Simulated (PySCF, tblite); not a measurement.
# C₅H₁₁BO₂: Lewis adducts, NMR shifts

What do calculations give for the Lewis adducts, NMR shifts of C₅H₁₁BO₂ (`C=CCB(OC)OC`)?

Programs: tblite 0.8.0 and PySCF 2.14.0, with routines of our own; each step states its level. All values are computed. Atoms count from 0.

## 1. The system as given

19 atoms, charge 0, multiplicity 1; geometry from: start built from the parent or by distance geometry.

## 2. Relaxing the molecule with GFN2-xTB

Job settings and geometry (Å):

```
{"job": {"kind": "relax", "xc": "GFN2-xTB", "basis": "xTB"}, "charge": 0, "multiplicity": 1}
C     -2.043900    -1.525400     0.688000
C     -1.651400    -1.128600    -0.540300
C     -0.163000    -1.049700    -0.850800
B      0.496500     0.247900    -0.190400
O      0.119300     1.591300    -0.581400
C     -0.830000     2.111400     0.308200
O      1.581000     0.052900     0.803100
C      2.822300     0.025200     0.135600
H     -1.341600    -1.772300     1.476300
H     -3.131800    -1.587300     0.909700
H     -2.381600    -0.908200    -1.290000
H     -0.071200    -0.955100    -1.953900
H      0.330200    -1.965300    -0.512500
H     -1.764900     1.537400     0.284700
H     -1.066600     3.170300     0.016200
H     -0.417900     2.161200     1.374700
H      3.622400    -0.115800     0.878600
H      3.008000     0.965500    -0.401500
H      2.864700    -0.836900    -0.569300
```

Command:

```bash
$ OMP_NUM_THREADS=1 python redox_run.py task.json out
```

The driver reads the jobs from task.json and runs them one after another.

What it wrote:

```text
step      E/eV     max force
  0    -698.14908    2.306
  1    -698.38879    1.365
  2    -698.47456    1.003
  3    -698.51305    0.588
  4    -698.53962    0.315
  5    -698.55497    0.354
  6    -698.57970    0.335
  7    -698.60056    0.429
  8    -698.62363    0.350
  9    -698.64254    0.359
 10    -698.66467    0.386
 11    -698.69607    0.509
 12    -698.74773    0.655
 13    -698.81204    0.781
 14    -698.87157    0.610
 15    -698.93321    0.482
 16    -698.97006    0.543
 17    -699.01734    0.435
 18    -699.01436    0.733
 19    -699.06703    0.449
 20    -699.08947    0.352
 21    -699.19045    0.492
 22    -699.24385    0.510
 23    -699.28312    0.422
 24    -699.30973    0.324
 25    -699.33196    0.372
 26    -699.35856    0.339
 27    -699.38569    0.352
 28    -699.40629    0.462
 29    -699.42808    0.365
 30    -699.44858    0.275
 31    -699.47703    0.282
 32    -699.49519    0.315
 33    -699.51299    0.250
 34    -699.52506    0.242
 35    -699.53867    0.258
 36    -699.55339    0.291
 37    -699.56943    0.327
 38    -699.58506    0.293
 39    -699.60056    0.254
 40    -699.61515    0.248
 41    -699.62678    0.225
 42    -699.63377    0.218
 43    -699.63809    0.158
 44    -699.64143    0.116
 45    -699.64432    0.127
 46    -699.64678    0.114
 47    -699.64941    0.104
 48    -699.65200    0.117
 49    -699.65455    0.134
 50    -699.65713    0.119
 51    -699.65982    0.134
 52    -699.66221    0.128
 53    -699.66407    0.133
 54    -699.66572    0.159
 55    -699.66763    0.163
 56    -699.66993    0.146
 57    -699.67254    0.115
 58    -699.67517    0.119
 59    -699.67749    0.095
 60    -699.67931    0.086
 61    -699.68066    0.077
 62    -699.68168    0.069
 63    -699.68253    0.068
 64    -699.68333    0.062
 65    -699.68408    0.058
 66    -699.68481    0.070
 67    -699.68561    0.066
 68    -699.68659    0.067
 69    -699.68781    0.103
 70    -699.68912    0.084
 71    -699.69039    0.078
 72    -699.69160    0.076
 73    -699.69305    0.095
 74    -699.69455    0.084
 75    -699.69589    0.069
 76    -699.69691    0.066
 77    -699.69780    0.064
 78    -699.69871    0.062
 79    -699.69973    0.069
 80    -699.70078    0.078
 81    -699.70189    0.087
 82    -699.70307    0.086
 83    -699.70450    0.078
 84    -699.70577    0.075
 85    -699.70718    0.080
 86    -699.70863    0.098
 87    -699.71013    0.103
 88    -699.71174    0.096
 89    -699.71401    0.116
 90    -699.71684    0.133
 91    -699.72045    0.209
 92    -699.72290    0.249
 93    -699.72534    0.080
 94    -699.72627    0.058
 95    -699.72731    0.065
 96    -699.72826    0.061
 97    -699.72880    0.047
 98    -699.72918    0.049
 99    -699.72950    0.043
100    -699.72985    0.044
101    -699.73005    0.033
102    -699.73031    0.028
103    -699.73044    0.029
104    -699.73052    0.028
105    -699.73059    0.021
106    -699.73066    0.014
107    -699.73072    0.017
108    -699.73077    0.015
109    -699.73082    0.016
110    -699.73090    0.016
111    -699.73098    0.015
112    -699.73104    0.016
113    -699.73107    0.017
114    -699.73111    0.018
115    -699.73117    0.019
116    -699.73125    0.018
117    -699.73133    0.016
118    -699.73138    0.014
119    -699.73142    0.015
120    -699.73148    0.018
121    -699.73156    0.022
122    -699.73167    0.024
123    -699.73180    0.026
124    -699.73197    0.029
125    -699.73218    0.028
126    -699.73243    0.033
127    -699.73265    0.031
128    -699.73279    0.025
129    -699.73289    0.020
130    -699.73296    0.017
131    -699.73303    0.020
132    -699.73309    0.026
133    -699.73316    0.023
134    -699.73327    0.019
135    -699.73338    0.022
136    -699.73356    0.032
137    -699.73377    0.044
138    -699.73401    0.051
139    -699.73427    0.044
140    -699.73430    0.079
141    -699.73468    0.034
142    -699.73486    0.033
143    -699.73530    0.041
144    -699.73552    0.045
145    -699.73608    0.047
146    -699.73639    0.039
147    -699.73648    0.082
148    -699.73682    0.030
149    -699.73701    0.029
150    -699.73733    0.029
151    -699.73747    0.028
152    -699.73774    0.036
153    -699.73791    0.028
154    -699.73801    0.025
155    -699.73805    0.015
156    -699.73808    0.014
157    -699.73810    0.008
```

Along the way: (not every step is listed)

```tsv
step	energy from step 0 (eV)	largest force (eV/Å)
0	0.0000	2.3063
1	-0.2397	1.3655
2	-0.3255	1.0026
3	-0.3640	0.5876
4	-0.3905	0.3154
5	-0.4059	0.3537
6	-0.4306	0.3345
7	-0.4515	0.4288
8	-0.4746	0.3500
22	-1.0948	0.5102
36	-1.4043	0.2914
50	-1.5081	0.1192
64	-1.5342	0.0622
78	-1.5496	0.0617
92	-1.5738	0.2486
106	-1.5816	0.0136
120	-1.5824	0.0175
134	-1.5842	0.0193
148	-1.5877	0.0299
152	-1.5887	0.0355
153	-1.5888	0.0283
154	-1.5889	0.0252
155	-1.5890	0.0153
156	-1.5890	0.0144
157	-1.5890	0.0081
```

Close pairs (by a distance rule), those that changed most:

```tsv
bond	before (Å)	after (Å)	change (Å)
B3–O6	1.484	1.364	-0.120
B3–O4	1.449	1.348	-0.101
C5–H15	1.144	1.092	-0.053
C0–H9	1.112	1.077	-0.035
C5–H14	1.124	1.093	-0.031
C1–C2	1.522	1.493	-0.030
C0–C1	1.349	1.320	-0.029
C7–H18	1.114	1.094	-0.021
```

The final coordinates are the input of the step that follows.

## 3. Vibrational analysis with GFN2-xTB

Job settings and geometry (Å):

```
{"job": {"kind": "ir", "xc": "GFN2-xTB", "basis": "xTB"}, "charge": 0, "multiplicity": 1}
C     -2.111341    -2.287227     0.410446
C     -1.561223    -1.437037    -0.436478
C     -0.106092    -1.108159    -0.485233
B      0.213795     0.422243    -0.102769
O     -0.821704     1.264567     0.085788
C     -0.643492     2.622165     0.425618
O      1.478103     0.913189     0.037851
C      2.642018     0.142740    -0.114552
H     -1.523618    -2.826754     1.135764
H     -3.170202    -2.481642     0.419301
H     -2.175703    -0.903486    -1.148398
H      0.264215    -1.292599    -1.498894
H      0.443311    -1.780091     0.178714
H     -1.597732     2.991917     0.802177
H     -0.349859     3.196272    -0.456550
H      0.129394     2.735997     1.187919
H      2.715865    -0.613437     0.672340
H      3.493899     0.820537    -0.042739
H      2.660759    -0.360693    -1.085229
```

What it wrote:

```text
mode    cm-1     km/mol
  1     -17.1      0.27
  2      32.3      0.07
  3      65.9      0.16
  4      89.4      0.25
  5     137.8      0.71
  6     157.4      5.49
  7     163.2      5.47
  8     198.5      0.07
  9     263.1      0.70
 10     394.4      0.68
 11     418.6      8.07
 12     461.0     28.31
 13     507.5     14.26
 14     619.4      4.10
 15     725.6      0.56
 16     832.9     63.57
 17     884.4     16.19
 18     957.1      7.25
 19    1018.1     12.75
 20    1026.8     54.66
 21    1049.9     15.52
 22    1072.7     24.22
 23    1126.7      3.48
 24    1130.0      2.84
 25    1144.3     10.29
 26    1153.6      7.12
 27    1186.0     28.42
 28    1201.9    284.67
 29    1243.6    226.85
 30    1274.1    342.82
 31    1300.5    103.95
 32    1402.6     13.00
 33    1413.8      7.98
 34    1417.7     11.42
 35    1462.8      1.49
 36    1464.0      3.70
 37    1476.6      6.00
 38    1476.9      6.13
 39    1481.1      4.33
 40    1718.8     30.04
 41    2934.8     36.55
 42    2936.9     43.77
 43    2950.0     35.46
 44    2953.0     36.63
 45    2970.5     42.35
 46    2972.7     31.18
 47    2989.0     25.19
 48    2990.4     24.70
 49    3066.8     32.72
 50    3093.1     36.20
 51    3121.4     65.86
ZPE 407.607  H(298)-E 438.840  G(298)-E 312.500 kJ/mol  S 423.75 J/(mol K)
```

Which atoms move in the most intense modes:

```tsv
cm⁻¹	km/mol	atoms
833	63.6	C2 27 %, H11 21 %, B3 18 %, H12 17 %
1027	54.7	C5 21 %, B3 20 %, O4 18 %, C7 15 %
1202	284.7	O6 29 %, B3 22 %, H12 21 %
1244	226.8	B3 26 %, H12 17 %, C2 15 %
1274	342.8	B3 37 %, H10 21 %, O4 18 %
1300	104.0	H10 46 %, H12 15 %
2937	43.8	H16 56 %, H18 35 %
3121	65.9	H9 72 %, H8 16 %
```

## 4. Optimising the geometry at PBE0-D3(BJ)/ma-def2-SVP

Settings changed since step 3:

```diff
@@ -1,2 +1,2 @@
-{"job": {"kind": "ir", "xc": "GFN2-xTB", "basis": "xTB"}, "charge": 0, "multiplicity": 1}
+{"job": {"xc": "PBE0", "basis": "ma-def2-SVP", "d3": "d3bj", "grid": 1, "kind": "geom"}, "charge": 0, "multiplicity": 1}
 C     -2.111341    -2.287227     0.410446
```

What it wrote:

```text
step   0  E = -371.82731592  max force = 0.015228
step   1  E = -371.82939949  max force = 0.002888
step   2  E = -371.82947823  max force = 0.000446
step   3  E = -371.82949979  max force = 0.000782
step   4  E = -371.82949023  max force = 0.001538
step   5  E = -371.82952337  max force = 0.001188
step   6  E = -371.82960356  max force = 0.000680
step   7  E = -371.82965831  max force = 0.000687
step   8  E = -371.82967725  max force = 0.000557
step   9  E = -371.82968895  max force = 0.000244
optimisation converged
```

It took 2.7 min on 1 thread of Arm Neoverse V1, shared host; peak memory 0.84 GiB.

The steps of the relaxation:

```tsv
step	energy from step 0 (eV)	largest force component (eV/Å)
0	0.0000	0.7831
1	-0.0567	0.1485
2	-0.0588	0.0229
3	-0.0594	0.0402
4	-0.0592	0.0791
5	-0.0601	0.0611
6	-0.0622	0.0350
7	-0.0637	0.0353
8	-0.0643	0.0286
9	-0.0646	0.0125
```

Distances of close pairs at the start and the end, largest changes first:

```tsv
bond	before (Å)	after (Å)	change (Å)
C2–B3	1.610	1.583	-0.026
C0–H8	1.078	1.095	+0.017
C0–H9	1.077	1.093	+0.017
C0–C1	1.320	1.336	+0.016
C1–H10	1.081	1.097	+0.015
C2–H11	1.095	1.110	+0.015
C5–H15	1.092	1.102	+0.010
C2–H12	1.093	1.103	+0.010
```

The final coordinates are the input of the step that follows.

```tsv
at the end point	value
point group (found at 0.08 Å tolerance)	C1
rotational constants (GHz, main isotopes)	2.511, 1.346, 0.924
dipole moment (D)	1.96
```

## 5. Single point (C₅H₁₁BO₂): wB97X-D3(BJ)/ma-def2-SVP

Geometry: PBE0-D3(BJ)/ma-def2-SVP.

Job settings and geometry (Å):

```
{"job": {"kind": "sp", "xc": "wB97X", "basis": "ma-def2-SVP", "d3": "d3bj", "grid": 2}, "charge": 0, "multiplicity": 1}
C     -2.079459    -2.254792     0.936269
C     -1.654886    -1.384942     0.015661
C     -0.226427    -1.104073    -0.317706
B      0.186223     0.420825    -0.209570
O     -0.786874     1.366399    -0.201133
C     -0.480329     2.738333    -0.139441
O      1.482341     0.849137    -0.167031
C      2.582257    -0.020862    -0.152470
H     -1.377855    -2.854352     1.526518
H     -3.144467    -2.396226     1.138249
H     -2.398517    -0.800929    -0.539685
H     -0.032404    -1.386069    -1.373529
H      0.445562    -1.739992     0.282258
H     -1.425999     3.297322    -0.166060
H      0.146550     3.051281    -0.989708
H      0.056074     2.987683     0.789991
H      2.614425    -0.617981     0.774576
H      3.498337     0.584149    -0.203364
H      2.573975    -0.711333    -1.012513
```

What it wrote:

```text
coarse grid: 15512 points
cycle   1  E = -372.2329017264  dE =  1.151e+00  |g| = 7.361e-01  |ddm| = 5.122e+00
cycle   2  E = -372.2516359944  dE = -1.873e-02  |g| = 7.414e-01  |ddm| = 2.107e+00
cycle   3  E = -372.3477486086  dE = -9.611e-02  |g| = 5.165e-02  |ddm| = 1.138e+00
cycle   4  E = -372.3484975382  dE = -7.489e-04  |g| = 1.967e-02  |ddm| = 1.708e-01
cycle   5  E = -372.3486054874  dE = -1.079e-04  |g| = 4.656e-03  |ddm| = 4.673e-02
cycle   6  E = -372.3486125917  dE = -7.104e-06  |g| = 1.154e-03  |ddm| = 1.542e-02
final grid: 148760 points
cycle   7  E = -372.4123330409  dE = -3.005e-05  |g| = 7.094e-03  |ddm| = 4.643e-02
cycle   8  E = -372.4123327531  dE =  2.878e-07  |g| = 7.580e-03  |ddm| = 1.632e-02
cycle   9  E = -372.4123426931  dE = -9.940e-06  |g| = 2.898e-04  |ddm| = 8.010e-03
cycle  10  E = -372.4123427146  dE = -2.154e-08  |g| = 1.515e-04  |ddm| = 1.052e-03
cycle  11  E = -372.4123427205  dE = -5.826e-09  |g| = 2.868e-05  |ddm| = 4.511e-04
converged SCF energy = -372.4123427205
```

Run time: 12 s. Hardware: 1 thread of Arm Neoverse V1, shared host; peak memory 0.97 GiB.

## 6. Optimising the geometry with GFN2-xTB

This step treats C5H12BO2−, `C=CC[BH-](OC)OC`.

Job settings and geometry (Å):

```
{"job": {"kind": "relax", "xc": "GFN2-xTB", "basis": "xTB"}, "charge": -1, "multiplicity": 1}
C     -2.063200    -2.260900     0.931000
C     -1.665600    -1.376300    -0.007400
C     -0.209000    -1.111700    -0.314500
B      0.183700     0.435400    -0.230200
O     -0.790100     1.362600    -0.189800
C     -0.491300     2.736600    -0.148200
O      1.482800     0.855000    -0.178000
C      2.593700    -0.011800    -0.147400
H     -1.368800    -2.861200     1.525300
H     -3.153800    -2.398900     1.143600
H     -2.405400    -0.804900    -0.546600
H     -0.040900    -1.392800    -1.373700
H      0.434400    -1.737600     0.298900
H     -1.418600     3.295400    -0.174900
H      0.139100     3.068200    -0.989200
H      0.049700     2.989600     0.811000
H      2.615600    -0.611800     0.777600
H      3.494800     0.572700    -0.206900
H      2.571900    -0.705500    -1.004100
H      0.244800     0.297000     1.009700
```

What it wrote:

```text
step      E/eV     max force
  0    -715.35139    7.136
  1    -716.96524    4.395
  2    -717.70760    2.030
  3    -717.95345    1.613
  4    -718.10876    1.091
  5    -718.20660    0.741
  6    -718.25266    0.613
  7    -718.28056    0.512
  8    -718.31075    0.416
  9    -718.33578    0.386
 10    -718.35597    0.400
 11    -718.37043    0.414
 12    -718.38243    0.280
 13    -718.39078    0.216
 14    -718.39641    0.190
 15    -718.40069    0.196
 16    -718.40360    0.123
 17    -718.40561    0.095
 18    -718.40727    0.099
 19    -718.40894    0.133
 20    -718.41073    0.125
 21    -718.41241    0.093
 22    -718.41383    0.087
 23    -718.41505    0.092
 24    -718.41617    0.079
 25    -718.41728    0.076
 26    -718.41837    0.072
 27    -718.41943    0.082
 28    -718.42058    0.095
 29    -718.42200    0.109
 30    -718.42371    0.116
 31    -718.42549    0.091
 32    -718.42711    0.085
 33    -718.42854    0.075
 34    -718.42989    0.091
 35    -718.43113    0.081
 36    -718.43222    0.075
 37    -718.43323    0.078
 38    -718.43424    0.098
 39    -718.43535    0.126
 40    -718.43662    0.114
 41    -718.43802    0.085
 42    -718.43953    0.081
 43    -718.44114    0.101
 44    -718.44283    0.117
 45    -718.44460    0.101
 46    -718.44634    0.089
 47    -718.44789    0.085
 48    -718.44874    0.105
 49    -718.45003    0.137
 50    -718.45144    0.075
 51    -718.45359    0.064
 52    -718.45549    0.104
 53    -718.45752    0.125
 54    -718.45928    0.114
 55    -718.46125    0.091
 56    -718.46234    0.071
 57    -718.46319    0.078
 58    -718.46397    0.115
 59    -718.46485    0.068
 60    -718.46572    0.058
 61    -718.46620    0.052
 62    -718.46663    0.053
 63    -718.46709    0.046
 64    -718.46747    0.044
 65    -718.46776    0.041
 66    -718.46798    0.048
 67    -718.46821    0.037
 68    -718.46844    0.042
 69    -718.46870    0.041
 70    -718.46881    0.025
 71    -718.46893    0.025
 72    -718.46900    0.023
 73    -718.46906    0.023
 74    -718.46911    0.014
 75    -718.46915    0.013
 76    -718.46919    0.016
 77    -718.46924    0.023
 78    -718.46930    0.023
 79    -718.46935    0.018
 80    -718.46941    0.023
 81    -718.46948    0.020
 82    -718.46955    0.028
 83    -718.46962    0.021
 84    -718.46967    0.017
 85    -718.46972    0.021
 86    -718.46978    0.023
 87    -718.46984    0.024
 88    -718.46988    0.013
 89    -718.46991    0.015
 90    -718.46994    0.016
 91    -718.46998    0.024
 92    -718.47003    0.025
 93    -718.47009    0.018
 94    -718.47015    0.021
 95    -718.47023    0.022
 96    -718.47031    0.028
 97    -718.47038    0.025
 98    -718.47044    0.017
 99    -718.47049    0.017
100    -718.47056    0.019
101    -718.47065    0.025
102    -718.47075    0.020
103    -718.47083    0.015
104    -718.47088    0.015
105    -718.47092    0.016
106    -718.47096    0.017
107    -718.47102    0.019
108    -718.47112    0.025
109    -718.47127    0.033
110    -718.47146    0.034
111    -718.47165    0.029
112    -718.47180    0.027
113    -718.47192    0.031
114    -718.47204    0.028
115    -718.47217    0.034
116    -718.47228    0.026
117    -718.47238    0.024
118    -718.47247    0.021
119    -718.47253    0.017
120    -718.47257    0.012
121    -718.47259    0.008
```

Along the way: (not every step is listed)

```tsv
step	energy from step 0 (eV)	largest force (eV/Å)
0	0.0000	7.1362
1	-1.6138	4.3953
2	-2.3562	2.0302
3	-2.6021	1.6130
4	-2.7574	1.0909
5	-2.8552	0.7411
6	-2.9013	0.6134
7	-2.9292	0.5122
8	-2.9594	0.4162
18	-3.0559	0.0990
28	-3.0692	0.0950
38	-3.0829	0.0985
48	-3.0974	0.1047
58	-3.1126	0.1148
68	-3.1170	0.0421
78	-3.1179	0.0228
88	-3.1185	0.0130
98	-3.1191	0.0175
108	-3.1197	0.0254
116	-3.1209	0.0257
117	-3.1210	0.0243
118	-3.1211	0.0211
119	-3.1211	0.0174
120	-3.1212	0.0121
121	-3.1212	0.0085
```

Close pairs (by a distance rule), those that changed most:

```tsv
bond	before (Å)	after (Å)	change (Å)
B3–O6	1.366	1.516	+0.150
B3–O4	1.345	1.484	+0.138
C2–B3	1.598	1.681	+0.083
C1–C2	1.512	1.465	-0.047
O6–C7	1.409	1.371	-0.039
C0–H9	1.120	1.081	-0.038
O4–C5	1.407	1.379	-0.028
C7–H17	1.076	1.101	+0.025
```

The end geometry stands in the next job.

## 7. Vibrational analysis with GFN2-xTB

Job settings and geometry (Å):

```
{"job": {"kind": "ir", "xc": "GFN2-xTB", "basis": "xTB"}, "charge": -1, "multiplicity": 1}
C     -1.950248    -2.284715     0.990004
C     -1.704776    -1.411084     0.018799
C     -0.397081    -1.114103    -0.571757
B      0.183982     0.369346    -0.034781
O     -0.759662     1.404732    -0.523249
C     -0.463745     2.691905    -0.127609
O      1.544282     0.652181    -0.640854
C      2.611235     0.011819    -0.066420
H     -1.167953    -2.900037     1.408928
H     -2.930426    -2.406022     1.430375
H     -2.519502    -0.800280    -0.353914
H     -0.479091    -1.037306    -1.656137
H      0.326151    -1.894872    -0.323251
H     -1.227194     3.371137    -0.534180
H      0.523965     3.017936    -0.488409
H     -0.460620     2.793313     0.973911
H      2.611670     0.101145     1.035734
H      3.543346     0.456349    -0.448132
H      2.635583    -1.070203    -0.297994
H      0.283809     0.387797     1.194993
```

What it wrote:

```text
mode    cm-1     km/mol
  1      40.0      0.52
  2      70.4      2.43
  3      77.4      5.31
  4     109.4      4.42
  5     136.6      0.76
  6     141.0      2.25
  7     167.9      4.64
  8     232.2      5.74
  9     248.1      0.98
 10     351.0      7.72
 11     374.9      8.82
 12     432.0      3.31
 13     442.5      4.06
 14     623.1      5.59
 15     724.3     42.86
 16     752.4    230.11
 17     799.5     59.16
 18     845.7     87.33
 19     897.0     77.82
 20     965.7     10.86
 21    1012.2      4.88
 22    1056.7    164.65
 23    1080.1    229.44
 24    1096.9    263.53
 25    1108.0     49.34
 26    1117.0    119.39
 27    1147.0      3.41
 28    1149.8     11.89
 29    1164.1    132.48
 30    1176.8     43.29
 31    1180.7     42.07
 32    1222.6      5.26
 33    1293.8      7.21
 34    1410.4     24.01
 35    1423.6     22.29
 36    1427.8     41.58
 37    1488.9      4.26
 38    1489.3      0.69
 39    1495.5      3.06
 40    1520.9      0.63
 41    1524.9      1.60
 42    1684.5    115.49
 43    2032.6    389.23
 44    2738.2    147.11
 45    2760.9    146.33
 46    2787.3    135.39
 47    2832.5    113.39
 48    2852.8    179.68
 49    2868.3    156.81
 50    2948.1    106.10
 51    2974.8     96.02
 52    3023.6     66.85
 53    3044.0    118.10
 54    3068.8    141.60
ZPE 422.487  H(298)-E 454.064  G(298)-E 328.393 kJ/mol  S 421.50 J/(mol K)
```

The strongest bands and the atoms that carry them (share of the mass-weighted mode):

```tsv
cm⁻¹	km/mol	atoms
752	230.1	B3 62 %, O6 21 %
1057	164.7	H19 28 %, H11 20 %, C2 16 %
1080	229.4	H19 33 %, C5 23 %, O4 21 %
1097	263.5	H19 33 %, H11 22 %, B3 11 %
2033	389.2	H19 94 %
2738	147.1	H18 62 %, H16 29 %
2853	179.7	H17 83 %
2868	156.8	H13 70 %, H14 21 %
```

## 8. Optimising the geometry at PBE0-D3(BJ)/ma-def2-SVP

This step treats C₅H₁₂BO₂−, `C=CC[BH-](OC)OC`.

Settings changed since step 7:

```diff
@@ -1,2 +1,2 @@
-{"job": {"kind": "ir", "xc": "GFN2-xTB", "basis": "xTB"}, "charge": -1, "multiplicity": 1}
+{"job": {"xc": "PBE0", "basis": "ma-def2-SVP", "d3": "d3bj", "grid": 1, "kind": "geom"}, "charge": -1, "multiplicity": 1}
 C     -1.950248    -2.284715     0.990004
```

What it wrote:

```text
step   0  E = -372.43256265  max force = 0.024182
step   1  E = -372.43522435  max force = 0.008227
step   2  E = -372.43542867  max force = 0.002412
step   3  E = -372.43544230  max force = 0.003601
step   4  E = -372.43553306  max force = 0.000859
step   5  E = -372.43554798  max force = 0.000423
optimisation converged
```

Run time: 1.7 min. Hardware: 1 thread of Arm Neoverse V1, shared host; peak memory 0.87 GiB.

Along the way:

```tsv
step	energy from step 0 (eV)	largest force component (eV/Å)
0	0.0000	1.2435
1	-0.0724	0.4230
2	-0.0780	0.1240
3	-0.0784	0.1852
4	-0.0808	0.0442
5	-0.0812	0.0218
```

Close pairs (by a distance rule), those that changed most:

```tsv
bond	before (Å)	after (Å)	change (Å)
B3–H19	1.234	1.268	+0.034
B3–O6	1.516	1.487	-0.029
C2–B3	1.681	1.657	-0.024
B3–O4	1.484	1.463	-0.020
C0–H8	1.080	1.097	+0.017
C2–H11	1.090	1.107	+0.016
C0–C1	1.329	1.345	+0.016
C1–H10	1.084	1.099	+0.015
```

The final coordinates are the input of the step that follows.

```tsv
at the end point	value
point group (found at 0.08 Å tolerance)	C1
rotational constants (GHz, main isotopes)	2.434, 1.283, 0.911
```

(Continued in part 2 of 4.)
